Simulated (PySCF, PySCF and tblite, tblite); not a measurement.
# C₅H₁₁NO: a path driven as ring inversion, and NMR exchange

Aim: the barrier and rate of ring inversion in C₅H₁₁NO (`CN1CCCOC1`), and what it does to NMR lines.

Programs: PySCF 2.14.0 with density-fitted response routines of our own, and tblite 0.8.0. All values are computed, except where a source is named. Atoms count from 0 throughout.

## (1) The starting structure

18 atoms, charge 0, multiplicity 1; geometry from: force field or distance geometry start.

Bonds of the start (Å): C0–H7 1.10, C0–H8 1.10, C0–H9 1.09, C0–N1 1.46, C2–C3 1.51, C2–H10 1.10, C2–H11 1.09, C3–C4 1.51, C3–H12 1.12, C3–H13 1.10, C4–H14 1.09, C4–H15 1.09, C4–O5 1.43, C6–H16 1.10, C6–H17 1.09, N1–C2 1.48, N1–C6 1.46, O5–C6 1.42.

## (2) GFN2-xTB relaxation, start minimum

What the job is given:

```
{"job": {"xc": "GFN2-xTB", "basis": "xTB", "kind": "relax"}, "charge": 0, "multiplicity": 1}
C     -1.872600    -0.182500     0.528300
N     -1.007700     0.080700    -0.620700
C      0.013100    -0.979400    -0.778800
C      1.117600    -0.915700     0.251400
C      1.661900     0.489500     0.370200
O      0.592700     1.410300     0.584800
C     -0.346900     1.378800    -0.482400
H     -2.665300     0.582700     0.581900
H     -2.380800    -1.148700     0.414900
H     -1.359800    -0.182800     1.494400
H     -0.470400    -1.968000    -0.781600
H      0.444200    -0.868500    -1.778600
H      0.716500    -1.232000     1.243900
H      1.924500    -1.622100    -0.005100
H      2.355600     0.575300     1.206400
H      2.206200     0.778600    -0.531900
H     -1.088500     2.164800    -0.292100
H      0.150900     1.645200    -1.416700
```

Run with:

```console
$ OMP_NUM_THREADS=1 python ens_run.py task.json out
```

One launch serves the whole session.

Standard output:

```text
step      E/eV     max force
  0    -634.18616    1.389
  1    -634.23571    0.370
  2    -634.25000    0.321
  3    -634.27007    0.354
  4    -634.28085    0.240
  5    -634.28734    0.177
  6    -634.28968    0.091
  7    -634.29068    0.067
  8    -634.29132    0.078
  9    -634.29187    0.078
 10    -634.29232    0.051
 11    -634.29276    0.063
 12    -634.29323    0.057
 13    -634.29366    0.051
 14    -634.29398    0.044
 15    -634.29423    0.044
 16    -634.29448    0.037
 17    -634.29471    0.034
 18    -634.29486    0.025
 19    -634.29494    0.021
 20    -634.29500    0.018
 21    -634.29506    0.021
 22    -634.29513    0.022
 23    -634.29519    0.025
 24    -634.29526    0.023
 25    -634.29534    0.023
 26    -634.29542    0.023
 27    -634.29549    0.019
 28    -634.29555    0.020
 29    -634.29563    0.021
 30    -634.29571    0.022
 31    -634.29580    0.023
 32    -634.29588    0.020
 33    -634.29594    0.021
 34    -634.29600    0.017
 35    -634.29604    0.013
 36    -634.29607    0.012
 37    -634.29609    0.010
 38    -634.29611    0.009
 39    -634.29612    0.007
 40    -634.29613    0.007
 41    -634.29613    0.006
 42    -634.29614    0.007
 43    -634.29615    0.006
 44    -634.29615    0.005
 45    -634.29615    0.004
 46    -634.29616    0.004
 47    -634.29616    0.005
 48    -634.29616    0.004
 49    -634.29616    0.005
 50    -634.29617    0.005
 51    -634.29617    0.004
 52    -634.29617    0.005
 53    -634.29617    0.004
 54    -634.29617    0.004
 55    -634.29618    0.004
 56    -634.29618    0.005
 57    -634.29618    0.007
 58    -634.29619    0.006
 59    -634.29619    0.003
```

Run time: 0.27 s. Hardware: 1 thread of Intel Xeon Platinum 8488C, shared host.

Gain 0.110 eV; displacement 0.05 Å root mean square.

## (3) Relaxed scan, ring torsion 4 driven

What the job is given:

```
{"job": {"xc": "GFN2-xTB", "basis": "xTB", "coordinate": [["t", [4, 5, 6, 1], 1.0]], "kind": "drive"}, "charge": 0, "multiplicity": 1}
C     -1.894865    -0.187527     0.530913
N     -0.986377     0.081616    -0.568687
C      0.007792    -0.960622    -0.781035
C      1.120867    -0.933444     0.275272
C      1.670289     0.492788     0.354102
O      0.635261     1.427061     0.572190
C     -0.332867     1.358876    -0.453841
H     -2.690929     0.555809     0.505180
H     -2.333970    -1.173681     0.389261
H     -1.414311    -0.146211     1.515952
H     -0.496750    -1.928648    -0.791805
H      0.444429    -0.789761    -1.771371
H      0.715691    -1.219225     1.247249
H      1.917190    -1.628844     0.010494
H      2.364820     0.610009     1.188758
H      2.193596     0.737119    -0.585065
H     -1.070319     2.130657    -0.224417
H      0.141693     1.580345    -1.424808
```

Standard output:

```text
point  coordinate     E/eV
  0     48.300     -634.24528
  1     35.100     -634.12842
  2     21.500     -633.99536
  3      7.600     -633.88553
  4     -6.500     -633.82750
  5    -20.600     -633.99360
  6    -34.000     -634.02313
  7    -47.200     -634.02853
  8    -60.800     -634.01086
```

Wall time 1.4 s (1 thread of Intel Xeon Platinum 8488C, shared host).

The highest point is number 4, 9.6 kcal/mol above the first.

## (4) Relaxed scan, ring torsion 0 driven

What the job is given:

```
{"job": {"xc": "GFN2-xTB", "basis": "xTB", "coordinate": [["t", [6, 1, 2, 3], 1.0]], "kind": "drive"}, "charge": 0, "multiplicity": 1}
C     -1.732896    -0.140217     0.664636
N     -0.978412     0.069858    -0.554272
C     -0.023664    -0.982244    -0.844462
C      1.156042    -0.992266     0.145130
C      1.524188     0.471834     0.453575
O      1.071346     1.334781    -0.565565
C     -0.334446     1.366690    -0.658572
H     -2.520240     0.611084     0.718558
H     -2.200346    -1.122345     0.610363
H     -1.136412    -0.087650     1.586068
H     -0.544217    -1.941117    -0.841430
H      0.353631    -0.793795    -1.852995
H      0.883520    -1.510500     1.064965
H      1.998915    -1.516184    -0.304453
H      1.095294     0.784086     1.418790
H      2.605662     0.612247     0.497962
H     -0.750305     2.038792     0.109767
H     -0.537095     1.793945    -1.650026
```

Standard output:

```text
point  coordinate     E/eV
  0     47.900     -633.97932
  1     33.000     -634.00630
  2     18.900     -633.98627
  3      4.500     -633.95766
  4    -10.200     -633.96950
  5    -24.400     -634.00730
  6    -38.500     -634.03111
  7    -52.400     -634.02451
```

Wall time 1.9 s (1 thread of Intel Xeon Platinum 8488C, shared host).

The highest point is number 3, 0.5 kcal/mol above the first.

## (5) Relaxed scan, ring torsion 2 driven

What the job is given:

```
{"job": {"xc": "GFN2-xTB", "basis": "xTB", "coordinate": [["t", [2, 3, 4, 5], 1.0]], "kind": "drive"}, "charge": 0, "multiplicity": 1}
C     -2.116129    -0.120019    -0.518214
N     -0.695744     0.101909    -0.397583
C      0.020387    -1.100532     0.004234
C      1.471712    -0.742790     0.353565
C      1.798767     0.610353    -0.269547
O      0.969914     1.627001     0.261417
C     -0.359324     1.207811     0.461359
H     -2.586899     0.781658    -0.906010
H     -2.282142    -0.934207    -1.222385
H     -2.590053    -0.383800     0.440822
H     -0.468291    -1.587889     0.867028
H     -0.013605    -1.793447    -0.841343
H      1.597177    -0.666676     1.435148
H      2.158396    -1.502475    -0.017340
H      2.822433     0.919478    -0.047425
H      1.666442     0.553100    -1.358893
H     -0.506937     0.954261     1.537717
H     -0.999469     2.064074     0.221577
```

Standard output:

```text
point  coordinate     E/eV
  0     48.300     -633.98915
  1     34.000     -633.90564
  2     19.100     -633.84182
  3      4.000     -633.83952
  4    -11.100     -633.91469
  5    -25.800     -634.04053
  6    -40.000     -634.16372
  7    -53.600     -634.22517
```

It took 1.2 s on 1 thread of Intel Xeon Platinum 8488C, shared host.

The highest point is number 3, 3.5 kcal/mol above the first.

## (6) Nudged elastic band, leg 1

What the job is given:

```
{"job": {"xc": "GFN2-xTB", "basis": "xTB", "kind": "neb"}, "charge": 0, "multiplicity": 1}
C     -1.894865    -0.187527     0.530913
N     -0.986377     0.081616    -0.568687
C      0.007792    -0.960622    -0.781035
C      1.120867    -0.933444     0.275272
C      1.670289     0.492788     0.354102
O      0.635261     1.427061     0.572190
C     -0.332867     1.358876    -0.453841
H     -2.690929     0.555809     0.505180
H     -2.333970    -1.173681     0.389261
H     -1.414311    -0.146211     1.515952
H     -0.496750    -1.928648    -0.791805
H      0.444429    -0.789761    -1.771371
H      0.715691    -1.219225     1.247249
H      1.917190    -1.628844     0.010494
H      2.364820     0.610009     1.188758
H      2.193596     0.737119    -0.585065
H     -1.070319     2.130657    -0.224417
H      0.141693     1.580345    -1.424808
```

Standard output:

```text
image   E - E0 / eV
  0       0.0000
  1       0.1969
  2       0.4728
  3       0.3138
  4       0.2734
  5       0.2689
  6       0.2655
```

Run time: 1.6 s. Hardware: 1 thread of Intel Xeon Platinum 8488C, shared host.

The highest point is number 2, 10.9 kcal/mol above the first.

## (7) Saddle search, leg 1

What the job is given:

```
{"job": {"xc": "GFN2-xTB", "basis": "xTB", "kind": "saddle"}, "charge": 0, "multiplicity": 1}
C     -1.889972    -0.230436     0.518432
N     -0.969954     0.082941    -0.556884
C      0.035305    -0.933320    -0.796385
C      1.080808    -0.918404     0.317693
C      1.776749     0.442563     0.294371
O      0.992863     1.533593    -0.157556
C     -0.383269     1.399020    -0.484170
H     -2.720585     0.473523     0.475406
H     -2.283569    -1.232256     0.351886
H     -1.450920    -0.186863     1.524642
H     -0.457042    -1.904783    -0.867775
H      0.511016    -0.708681    -1.755991
H      0.581881    -1.078605     1.275206
H      1.819780    -1.707618     0.184912
H      2.150324     0.698606     1.296192
H      2.640658     0.394366    -0.382850
H     -0.953494     2.001462     0.238079
H     -0.480578     1.874892    -1.475209
```

Standard output:

```text
step      E/eV     max force
  0    -633.82334   0.0331
  1    -633.82842   0.0783
  2    -633.82438   0.0187
  3    -633.82793   0.0318
  4    -633.83174   0.0343
  5    -633.83575   0.0347
  6    -633.83999   0.0235
  7    -633.84601   0.0559
  8    -633.84244   0.0170
  9    -633.84590   0.0252
 10    -633.84945   0.0271
 11    -633.85307   0.0206
 12    -633.85810   0.0375
 13    -633.86312   0.0396
 14    -633.86804   0.0375
 15    -633.87431   0.0541
 16    -633.88024   0.0369
 17    -633.88503   0.0891
 18    -633.88270   0.0152
 19    -633.88553   0.0315
 20    -633.88792   0.0373
 21    -633.89000   0.0227
 22    -633.89198   0.0675
 23    -633.89098   0.0107
 24    -633.89216   0.0237
 25    -633.89323   0.0274
 26    -633.89429   0.0159
 27    -633.89565   0.0478
 28    -633.89487   0.0079
 29    -633.89569   0.0171
 30    -633.89657   0.0196
 31    -633.89754   0.0126
 32    -633.89901   0.0326
 33    -633.89812   0.0085
 34    -633.89899   0.0136
 35    -633.89993   0.0153
 36    -633.90094   0.0121
 37    -633.90247   0.0220
 38    -633.90412   0.0245
 39    -633.90583   0.0293
 40    -633.90755   0.0401
 41    -633.90925   0.0155
 42    -633.91125   0.0422
 43    -633.91013   0.0085
 44    -633.91124   0.0131
 45    -633.91219   0.0182
 46    -633.91297   0.0081
 47    -633.91370   0.0235
 48    -633.91332   0.0037
lowest wavenumbers (cm-1): -201.5 74.2 172.8 192.1 383.0 420.1
```

It took 9.2 s on 1 thread of Intel Xeon Platinum 8488C, shared host.

Point group C1; 1 imaginary mode, 202i cm⁻¹, carried by C4, C3, H14, H15. It was not shown to link both ends.

## (8) Saddle search, leg 1

What the job is given:

```
{"job": {"xc": "GFN2-xTB", "basis": "xTB", "kind": "saddle"}, "charge": 0, "multiplicity": 1}
C     -1.889298    -0.231742     0.509875
N     -0.968235     0.084786    -0.564139
C      0.038365    -0.932551    -0.794608
C      1.077641    -0.919006     0.325887
C      1.771629     0.442522     0.302464
O      0.979565     1.541431    -0.115607
C     -0.387285     1.401538    -0.479773
H     -2.717141     0.475574     0.473514
H     -2.283072    -1.232504     0.339670
H     -1.445537    -0.192941     1.513299
H     -0.456029    -1.903177    -0.867107
H      0.524531    -0.711093    -1.750175
H      0.580043    -1.084246     1.283234
H      1.820258    -1.704887     0.190793
H      2.174523     0.691895     1.294029
H      2.615381     0.394920    -0.401238
H     -0.977604     2.010880     0.218390
H     -0.457736     1.868602    -1.478509
```

Standard output:

```text
step      E/eV     max force
  0    -633.82750   0.1882
  1    -633.84277   0.2347
  2    -633.87980   0.4673
  3    -633.85798   0.2306
  4    -633.88425   0.2723
  5    -633.91616   0.2975
  6    -633.95260   0.2970
  7    -634.00066   0.2892
  8    -633.97875   0.3612
  9    -633.96603   0.3168
 10    -633.95054   0.2904
 11    -633.89948   0.2281
 12    -633.84826   0.2754
 13    -633.80984   0.2496
 14    -633.78574   0.2298
 15    -633.77488   0.2045
 16    -633.78193   0.0769
 17    -633.78632   0.0828
 18    -633.79121   0.1037
 19    -633.79639   0.0934
 20    -633.80098   0.0824
 21    -633.80627   0.0504
 22    -633.81080   0.1008
 23    -633.80838   0.0145
 24    -633.81114   0.0318
 25    -633.81403   0.0345
 26    -633.81709   0.0208
 27    -633.82146   0.0555
 28    -633.81887   0.0134
 29    -633.82142   0.0226
 30    -633.82409   0.0248
 31    -633.82691   0.0180
 32    -633.83100   0.0379
 33    -633.83536   0.0415
 34    -633.83996   0.0409
 35    -633.84657   0.0622
 36    -633.85376   0.0411
 37    -633.86156   0.0864
 38    -633.85715   0.0194
 39    -633.86173   0.0327
 40    -633.86625   0.0340
 41    -633.87068   0.0231
 42    -633.87621   0.0492
 43    -633.87305   0.0161
 44    -633.87618   0.0220
 45    -633.87910   0.0222
 46    -633.88181   0.0157
 47    -633.88501   0.0364
 48    -633.88320   0.0117
 49    -633.88498   0.0156
 50    -633.88658   0.0179
 51    -633.88803   0.0120
 52    -633.88974   0.0263
 53    -633.89120   0.0315
 54    -633.89247   0.0339
 55    -633.89363   0.0348
 56    -633.89480   0.0196
 57    -633.89631   0.0580
 58    -633.89546   0.0093
 59    -633.89640   0.0208
 60    -633.89743   0.0233
 61    -633.89860   0.0153
 62    -633.90039   0.0390
 63    -633.89931   0.0099
 64    -633.90037   0.0161
 65    -633.90152   0.0177
 66    -633.90276   0.0130
 67    -633.90458   0.0254
 68    -633.90648   0.0314
 69    -633.90832   0.0475
 70    -633.91002   0.0630
lowest wavenumbers (cm-1): -192.5 68.9 171.1 189.3 379.5 426.0
```

Run time: 12 s. Hardware: 1 thread of Intel Xeon Platinum 8488C, shared host.

The run did not converge, so its numbers are no properties of the molecule.

Point group C1; 1 imaginary mode, 192i cm⁻¹, carried by C4, C3, H14, H15.

## (9) Nudged elastic band, leg 3

What the job is given:

```
{"job": {"xc": "GFN2-xTB", "basis": "xTB", "kind": "neb"}, "charge": 0, "multiplicity": 1}
C     -2.041744    -0.232949     0.307807
N     -0.951070     0.061883    -0.591962
C      0.046311    -0.992815    -0.703911
C      1.156152    -0.840846     0.341373
C      1.830040     0.520818     0.105466
O      1.014695     1.380175    -0.671598
C     -0.318737     1.340646    -0.276848
H     -2.768340     0.576743     0.245877
H     -2.523327    -1.155458    -0.011309
H     -1.730713    -0.337912     1.360059
H     -0.451040    -1.958841    -0.613320
H      0.488215    -0.921412    -1.703207
H      0.717473    -0.883539     1.340538
H      1.880301    -1.649634     0.254305
H      2.065138     1.007141     1.065555
H      2.752977     0.413506    -0.467719
H     -0.400026     1.562976     0.811305
H     -0.830546     2.134384    -0.833499
```

Standard output:

```text
image   E - E0 / eV
  0       0.0000
  1       0.0224
  2       0.0465
  3       0.0632
  4       0.0449
  5       0.0060
  6      -0.0159
```

Wall time 1 s (1 thread of Intel Xeon Platinum 8488C, shared host); peak memory 0.2 GiB.

The highest point is number 3, 1.5 kcal/mol above the first.

## (10) Saddle search, leg 3

What the job is given:

```
{"job": {"xc": "GFN2-xTB", "basis": "xTB", "kind": "saddle"}, "charge": 0, "multiplicity": 1}
C     -2.208448    -0.186714    -0.097228
N     -0.848017     0.083465    -0.495390
C      0.050772    -1.067476    -0.391036
C      1.324896    -0.733249     0.385336
C      1.927198     0.570907    -0.129357
O      0.954414     1.585764    -0.345796
C     -0.317622     1.277743     0.126500
H     -2.823349     0.682451    -0.330045
H     -2.578899    -1.041320    -0.661102
H     -2.306923    -0.403365     0.978795
H     -0.454030    -1.910440     0.097378
H      0.315610    -1.371405    -1.411443
H      1.085056    -0.645443     1.447049
H      2.055172    -1.534207     0.266312
H      2.673578     0.955710     0.579888
H      2.422332     0.402272    -1.092889
H     -0.323787     1.212294     1.241170
H     -0.947954     2.123014    -0.168142
```

Standard output:

```text
step      E/eV     max force
  0    -633.95481   0.0537
  1    -633.95764   0.0544
  2    -633.95779   0.0097
  3    -633.95778   0.0020
lowest wavenumbers (cm-1): -81.0 177.0 209.4 283.6 356.4 383.6
```

Wall time 1.7 s (1 thread of Intel Xeon Platinum 8488C, shared host); peak memory 0.2 GiB.

Point group C1; 1 imaginary mode, 81i cm⁻¹, carried by C4, C2, C0, O5. Steps downhill from it reached both ends.

## (11) Nudged elastic band, leg 4

What the job is given:

```
{"job": {"xc": "GFN2-xTB", "basis": "xTB", "kind": "neb"}, "charge": 0, "multiplicity": 1}
C     -2.116089    -0.118268    -0.518431
N     -0.695472     0.103289    -0.399139
C      0.020433    -1.099231     0.003139
C      1.471765    -0.741853     0.352874
C      1.800033     0.610172    -0.271919
O      0.971385     1.628154     0.256916
C     -0.357641     1.209456     0.458901
H     -2.588483     0.786357    -0.897455
H     -2.283149    -0.926386    -1.229387
H     -2.587771    -0.390744     0.439416
H     -0.468460    -1.585966     0.866165
H     -0.014463    -1.792561    -0.842014
H      1.596118    -0.664233     1.434467
H      2.158595    -1.502280    -0.016146
H      2.823724     0.919132    -0.049686
H      1.668485     0.551464    -1.361265
H     -0.503925     0.956044     1.535400
H     -0.997954     2.065821     0.219903
```

Standard output:

```text
image   E - E0 / eV
  0       0.0000
  1       0.0884
  2       0.1948
  3       0.1649
  4       0.0070
  5      -0.1423
  6      -0.1951
```

Run time: 1.2 s. Hardware: 1 thread of Intel Xeon Platinum 8488C, shared host; peak memory 0.2 GiB.

The highest point is number 2, 4.5 kcal/mol above the first.

## (12) Saddle search, leg 4

What the job is given:

```
{"job": {"xc": "GFN2-xTB", "basis": "xTB", "kind": "saddle"}, "charge": 0, "multiplicity": 1}
C     -2.184632    -0.168747    -0.466301
N     -0.761004     0.068796    -0.453244
C     -0.027686    -1.072946     0.055594
C      1.480353    -0.780871     0.172098
C      1.899195     0.672992    -0.122013
O      0.888423     1.670974    -0.075698
C     -0.378181     1.235732     0.303271
H     -2.688511     0.708093    -0.868788
H     -2.392080    -1.020162    -1.113140
H     -2.588969    -0.383182     0.536496
H     -0.418570    -1.358761     1.052038
H     -0.200811    -1.914010    -0.620402
H      1.805801    -1.047971     1.178738
H      2.024005    -1.420814    -0.522215
H      2.675456     0.970978     0.595896
H      2.331889     0.734845    -1.126757
H     -0.413215     1.039301     1.401997
H     -1.051463     2.065752     0.072428
```

Standard output:

```text
step      E/eV     max force
  0    -633.83906   0.0372
  1    -633.83284   0.0831
  2    -633.83637   0.0295
  3    -633.83337   0.0384
  4    -633.83240   0.0518
  5    -633.83253   0.0101
  6    -633.83254   0.0010
lowest wavenumbers (cm-1): -222.9 56.9 174.5 221.7 355.5 403.3
```

Wall time 2.2 s (1 thread of Intel Xeon Platinum 8488C, shared host); peak memory 0.2 GiB.

Point group C1; 1 imaginary mode, 223i cm⁻¹, carried by C4, H15, H14, C3. Steps downhill from it reached both ends.

(Continued in part 2 of 3.)
